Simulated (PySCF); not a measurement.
# C₅H₁₁FN+: a tour of settings

Which settings matter for C₅H₁₁FN+ (`C[N+]1(C)CC(F)C1`)?

Programs: PySCF 2.14.0, with density-fitted response routines of our own. Each step states its level of theory. These are calculated values for one molecule in the gas phase, unless marked as measured. Atoms are numbered from 0 throughout.

### 1 Starting geometry

18 atoms, charge 1, multiplicity 1; geometry from: GFN2-xTB.

Bonds of the start (Å): C0–N1 1.47, N1–C2 1.46, N1–C3 1.50, C3–C4 1.54, C4–F5 1.36, C4–C6 1.54, C6–N1 1.50, C0–H7 1.09, C0–H8 1.09, C0–H9 1.09, C2–H10 1.09, C2–H11 1.09, C2–H12 1.09, C3–H13 1.09, C3–H14 1.09, C4–H15 1.09, C6–H16 1.09, C6–H17 1.09.

### 2 Nuclear shieldings: PBE0/pcSseg-1

What the job is given:

```
{"job": {"kind": "nmr", "xc": "PBE0", "basis": "pcSseg-1"}, "charge": 1, "multiplicity": 1}
C     -1.087060     0.077222     1.181439
N     -0.337960    -0.022195    -0.078216
C     -1.253402    -0.178150    -1.209921
C      0.768156    -1.030414    -0.001018
C      1.801435     0.093499     0.159208
F      2.185518     0.244383     1.453977
C      0.678762     1.069266    -0.220013
H     -1.679770    -0.823913     1.331207
H     -1.754094     0.937411     1.148689
H     -0.399759     0.192969     2.018472
H     -0.695315    -0.251781    -2.141790
H     -1.848525    -1.081634    -1.083498
H     -1.922056     0.679942    -1.266889
H      0.686282    -1.710208     0.846372
H      0.870219    -1.595749    -0.924922
H      2.703229     0.067269    -0.453021
H      0.742239     1.438576    -1.241319
H      0.533341     1.899824     0.469586
```

With the program's defaults for keys left out, this is: GIAO PBE0/pcSseg-1 NMR shielding, non-relativistic, gas phase.

Run with:

```
> OMP_NUM_THREADS=1 python probes_run.py task.json out
```

This one command runs all jobs of the session in turn.

Output:

```text
coarse grid: 14400 points
cycle   1  E = -350.9142339724  dE =  1.179e+00  |g| = 6.077e-01  |ddm| = 3.498e+00
cycle   2  E = -350.8391337201  dE =  7.510e-02  |g| = 9.281e-01  |ddm| = 1.042e+00
cycle   3  E = -350.9845690882  dE = -1.454e-01  |g| = 3.880e-02  |ddm| = 5.789e-01
cycle   4  E = -350.9847825667  dE = -2.135e-04  |g| = 1.996e-02  |ddm| = 3.611e-02
cycle   5  E = -350.9848631756  dE = -8.061e-05  |g| = 5.945e-03  |ddm| = 1.702e-02
cycle   6  E = -350.9848695544  dE = -6.379e-06  |g| = 1.436e-03  |ddm| = 3.938e-03
final grid: 137728 points
cycle   7  E = -351.0322999496  dE = -5.130e-05  |g| = 9.179e-03  |ddm| = 3.377e-02
cycle   8  E = -351.0322924314  dE =  7.518e-06  |g| = 1.148e-02  |ddm| = 1.339e-02
cycle   9  E = -351.0323188631  dE = -2.643e-05  |g| = 1.353e-03  |ddm| = 7.322e-03
cycle  10  E = -351.0323191551  dE = -2.920e-07  |g| = 2.123e-04  |ddm| = 9.539e-04
cycle  11  E = -351.0323191624  dE = -7.348e-09  |g| = 3.579e-05  |ddm| = 1.556e-04
cycle  12  E = -351.0323191627  dE = -2.077e-10  |g| = 1.608e-05  |ddm| = 3.595e-05
converged SCF energy = -351.0323191627

GIAO shielding tensors (ppm)
atom      isotropic    diamagn.    paramagn.     s11        s22        s33       span
  0 C      132.017     249.193    -117.176    105.263    108.879    181.909     76.646
  1 N      200.615     325.916    -125.300    188.513    199.070    214.263     25.749
  2 C      132.835     248.033    -115.198    101.559    113.408    183.540     81.981
  3 C      112.181     251.116    -138.935     85.234     94.077    157.232     71.998
  4 C      104.617     249.305    -144.688     71.294     83.618    158.939     87.645
  5 F      373.920     471.792     -97.872    346.310    374.256    401.193     54.883
  6 C      112.255     251.107    -138.851     85.337     94.129    157.300     71.963
  7 H       28.453      29.773      -1.320     24.741     25.898     34.721      9.981
  8 H       28.452      29.768      -1.317     24.739     25.896     34.720      9.982
  9 H       27.634      30.235      -2.600     23.301     27.087     32.516      9.215
 10 H       28.558      30.043      -1.485     24.569     26.576     34.529      9.960
 11 H       28.453      29.331      -0.878     24.610     25.884     34.865     10.255
 12 H       28.450      29.327      -0.877     24.609     25.880     34.860     10.250
 13 H       27.223      30.189      -2.966     24.060     25.473     32.135      8.075
 14 H       27.106      30.864      -3.758     23.966     25.997     31.355      7.390
 15 H       26.084      29.284      -3.201     20.806     26.653     30.792      9.986
 16 H       27.109      30.862      -3.752     23.965     26.002     31.360      7.395
 17 H       27.227      30.188      -2.960     24.064     25.476     32.142      8.079
```

Wall time 2.2 min (1 thread of Intel Xeon at 2.50GHz, shared host); peak memory 0.74 GiB.

The references, computed at this level on geometries of the same kind, shield at (ppm): ¹H TMS 31.72, ¹³C TMS 186.9, ¹⁹F CFCl3 170.9, ¹⁵N NH3 267.7. Their shielding less the atom's gives the shift. The references are single molecules in the gas phase, so shifts against H2O, NH3, PH3, H3PO4 or CFCl3 are not on the usual liquid scales and can be off by tens of ppm. Atoms listed in one row are averaged.

```csv
atoms,environment,σ (ppm),δ (ppm)
C4,sp3 CH bonded to F,104.6,82.3
"C3, C6",sp3 CH2 bonded to N,112.2,74.7
C0,methyl carbon bonded to N,132.0,54.9
C2,methyl carbon bonded to N,132.8,54.1
H15,hydrogen on an sp3 CH bonded to F,26.08,5.63
"H14, H16",hydrogen on an sp3 CH2 bonded to N,27.11,4.61
"H13, H17",hydrogen on an sp3 CH2 bonded to N,27.23,4.49
"H7, H8, H9",hydrogen on a methyl carbon bonded to N,28.18,3.54
"H10, H11, H12",hydrogen on a methyl carbon bonded to N,28.49,3.23
N1,ammonium nitrogen,200.6,67.1
F5,fluorine on an sp3 carbon,373.9,-203.0
```

The run also stored atomic charges by several schemes (e):

```csv
atoms,Mulliken,IAO,Hirshfeld,ESP fit
C0,-0.10,-0.33,-0.03,-0.47
N1,-0.67,0.07,0.11,0.28
C2,-0.09,-0.33,-0.03,-0.48
"C3, C6",0.04,-0.18,0.01,-0.28
C4,0.11,0.18,0.09,0.33
F5,-0.29,-0.29,-0.08,-0.23
```

Mayer bond orders: C0–N1 0.87, N1–C2 0.87, N1–C3 0.82, C3–C4 0.98, C4–F5 0.92, C4–C6 0.98, C6–N1 0.82.

Ring of atoms N1, C3, C4, C6: NICS(0) -1.2, NICS(1) -0.2, NICS(1)zz 3.0 ppm (means of both faces; NICS(1) differs between them: -1.4 and 1.1).

### 3 Excited states and response: PBE0/def2-SVPD

Settings changed since step 2:

```diff
@@ -1,2 +1,2 @@
-{"job": {"kind": "nmr", "xc": "PBE0", "basis": "pcSseg-1"}, "charge": 1, "multiplicity": 1}
+{"job": {"kind": "uv", "xc": "PBE0", "basis": "def2-SVPD", "nstates": 6, "ntriplets": 2}, "charge": 1, "multiplicity": 1}
 C     -1.087060     0.077222     1.181439
```

Method: TDDFT PBE0/def2-SVPD, vertical, gas phase, core orbitals frozen in the response.

Output:

```text
coarse grid: 14400 points
cycle   1  E = -350.7243802977  dE =  1.112e+00  |g| = 5.740e-01  |ddm| = 6.436e+00
cycle   2  E = -350.6516733879  dE =  7.271e-02  |g| = 8.771e-01  |ddm| = 1.991e+00
cycle   3  E = -350.7909485860  dE = -1.393e-01  |g| = 4.092e-02  |ddm| = 9.846e-01
cycle   4  E = -350.7911750734  dE = -2.265e-04  |g| = 2.176e-02  |ddm| = 9.124e-02
cycle   5  E = -350.7912644703  dE = -8.940e-05  |g| = 7.037e-03  |ddm| = 3.790e-02
cycle   6  E = -350.7912731123  dE = -8.642e-06  |g| = 1.646e-03  |ddm| = 8.854e-03
final grid: 137728 points
cycle   7  E = -350.8384285160  dE = -6.115e-05  |g| = 8.785e-03  |ddm| = 2.011e-01
cycle   8  E = -350.8384207720  dE =  7.744e-06  |g| = 1.114e-02  |ddm| = 3.101e-02
cycle   9  E = -350.8384459333  dE = -2.516e-05  |g| = 1.304e-03  |ddm| = 1.495e-02
cycle  10  E = -350.8384462348  dE = -3.015e-07  |g| = 2.207e-04  |ddm| = 1.817e-03
cycle  11  E = -350.8384462439  dE = -9.099e-09  |g| = 3.893e-05  |ddm| = 5.601e-04
cycle  12  E = -350.8384462442  dE = -2.556e-10  |g| = 1.772e-05  |ddm| = 1.418e-04
converged SCF energy = -350.8384462442

Static polarisability (au): isotropic 59.677, principal 56.691 58.277 64.065

Singlet excitations
state   eV       nm        f      main configurations
  1   8.9071    139.2   0.01913   H->L 0.83, H->L+1 0.12
  2   9.3401    132.7   0.00555   H-1->L 0.77, H-1->L+1 0.19
  3   9.3485    132.6   0.00565   H->L+1 0.81, H->L 0.11
  4   9.6572    128.4   0.00390   H-1->L+1 0.73, H-1->L 0.20
  5   9.8836    125.4   0.00432   H->L+2 0.83
  6  10.1657    122.0   0.00641   H->L+3 0.71, H-1->L+2 0.16

Triplet excitations (Tamm-Dancoff, eV): 8.5764 8.9635
```

Wall time 3.3 min (1 thread of Intel Xeon at 2.50GHz, shared host); peak memory 0.9 GiB.

Frontier orbitals and where they lie:

```csv
orbital,eV,atoms
HOMO−3,-16.04,"C2 17 %, C0 16 %, C3 10 %"
HOMO−2,-15.78,"N1 19 %, C2 16 %, C6 10 %"
HOMO−1,-14.44,"F5 41 %, C4 19 %, H15 12 %"
HOMO,-14.18,"F5 36 %, C4 20 %, C3 17 %"
LUMO,-3.86,"C2 14 %, C0 10 %, C3 10 %"
LUMO+1,-3.42,"C4 16 %, H16 11 %, H14 11 %"
LUMO+2,-2.85,"C3 13 %, C6 13 %, H13 11 %"
```

With each of the 6 states as a Gaussian band of 0.4 eV half-width at 1/e, the curve within the window shown has maxima at 137 nm (ε 960) L/(mol cm). Beyond the last state computed it falls off for lack of states. The curve at chosen wavelengths:

(nm, ε (L/mol/cm)): (118, 172), (119, 240), (120, 311), (122, 429), (123, 470), (124, 500), (125, 524), (126, 547), (128, 608), (129, 649), (130, 695), (131, 744), (132, 795), (134, 891), (135, 931), (136, 957), (137, 964), (138, 947), (140, 831), (141, 738), (142, 632), (143, 520), (144, 413), (146, 232), (147, 165), (148, 113)

Ground-state properties from the same run:

```csv
property,computed
polarisability (Å³),8.84
HOMO–LUMO gap (eV),10.32
−ε(HOMO) (eV),14.18
```

### 4 Shielding tensors: HF/pcSseg-1

Settings changed since step 3:

```diff
@@ -1,2 +1,2 @@
-{"job": {"kind": "uv", "xc": "PBE0", "basis": "def2-SVPD", "nstates": 6, "ntriplets": 2}, "charge": 1, "multiplicity": 1}
+{"job": {"kind": "nmr", "xc": "HF", "basis": "pcSseg-1", "pop": false, "scf": {"aux": "def2-qzvpp-jkfit"}}, "charge": 1, "multiplicity": 1}
 C     -1.087060     0.077222     1.181439
```

Level: GIAO HF/pcSseg-1 NMR shielding, non-relativistic, gas phase.

Output:

```text
final grid: 137728 points
cycle   1  E = -349.1173507214  dE =  2.041e+00  |g| = 8.602e-01  |ddm| = 3.400e+00
cycle   2  E = -349.2640545776  dE = -1.467e-01  |g| = 5.392e-01  |ddm| = 1.018e+00
cycle   3  E = -349.3184041826  dE = -5.435e-02  |g| = 7.825e-02  |ddm| = 3.514e-01
cycle   4  E = -349.3202763406  dE = -1.872e-03  |g| = 2.150e-02  |ddm| = 9.917e-02
cycle   5  E = -349.3203922157  dE = -1.159e-04  |g| = 3.330e-03  |ddm| = 2.288e-02
cycle   6  E = -349.3203969465  dE = -4.731e-06  |g| = 1.077e-03  |ddm| = 5.174e-03
cycle   7  E = -349.3203974828  dE = -5.364e-07  |g| = 3.843e-04  |ddm| = 1.916e-03
cycle   8  E = -349.3203975483  dE = -6.546e-08  |g| = 1.096e-04  |ddm| = 6.123e-04
cycle   9  E = -349.3203975532  dE = -4.916e-09  |g| = 2.732e-05  |ddm| = 1.560e-04
cycle  10  E = -349.3203975534  dE = -1.845e-10  |g| = 8.452e-06  |ddm| = 3.263e-05
converged SCF energy = -349.3203975534

GIAO shielding tensors (ppm)
atom      isotropic    diamagn.    paramagn.     s11        s22        s33       span
  0 C      143.254     246.081    -102.828    119.543    123.134    187.084     67.542
  1 N      226.141     330.113    -103.972    214.387    223.768    240.269     25.881
  2 C      143.844     244.809    -100.965    115.871    127.100    188.560     72.689
  3 C      125.349     248.408    -123.059    101.140    108.686    166.220     65.079
  4 C      118.655     247.890    -129.235     92.687    101.160    162.116     69.429
  5 F      409.173     473.234     -64.061    386.225    405.815    435.481     49.256
  6 C      125.422     248.399    -122.977    101.239    108.741    166.287     65.048
  7 H       28.886      29.837      -0.951     24.781     26.061     35.816     11.035
  8 H       28.884      29.832      -0.948     24.779     26.058     35.814     11.035
  9 H       28.088      29.974      -1.886     23.250     27.509     33.507     10.257
 10 H       29.024      29.954      -0.930     24.563     26.955     35.553     10.990
 11 H       28.911      29.369      -0.459     24.649     26.134     35.950     11.301
 12 H       28.908      29.366      -0.458     24.649     26.130     35.945     11.296
 13 H       27.700      30.112      -2.412     24.470     25.606     33.024      8.554
 14 H       27.748      30.785      -3.037     24.173     26.430     32.642      8.469
 15 H       26.684      29.367      -2.682     21.249     27.060     31.744     10.495
 16 H       27.752      30.783      -3.032     24.174     26.434     32.648      8.474
 17 H       27.706      30.111      -2.406     24.474     25.609     33.033      8.559
```

It took 40 s on 1 thread of Intel Xeon at 2.50GHz, shared host; peak memory 0.73 GiB.

Key values: δ C4 74.7, C3 68.0, C0 50.1, C2 49.5, H15 5.47, H13 4.45 ppm (means over like atoms).

(Continued in part 2 of 3.)
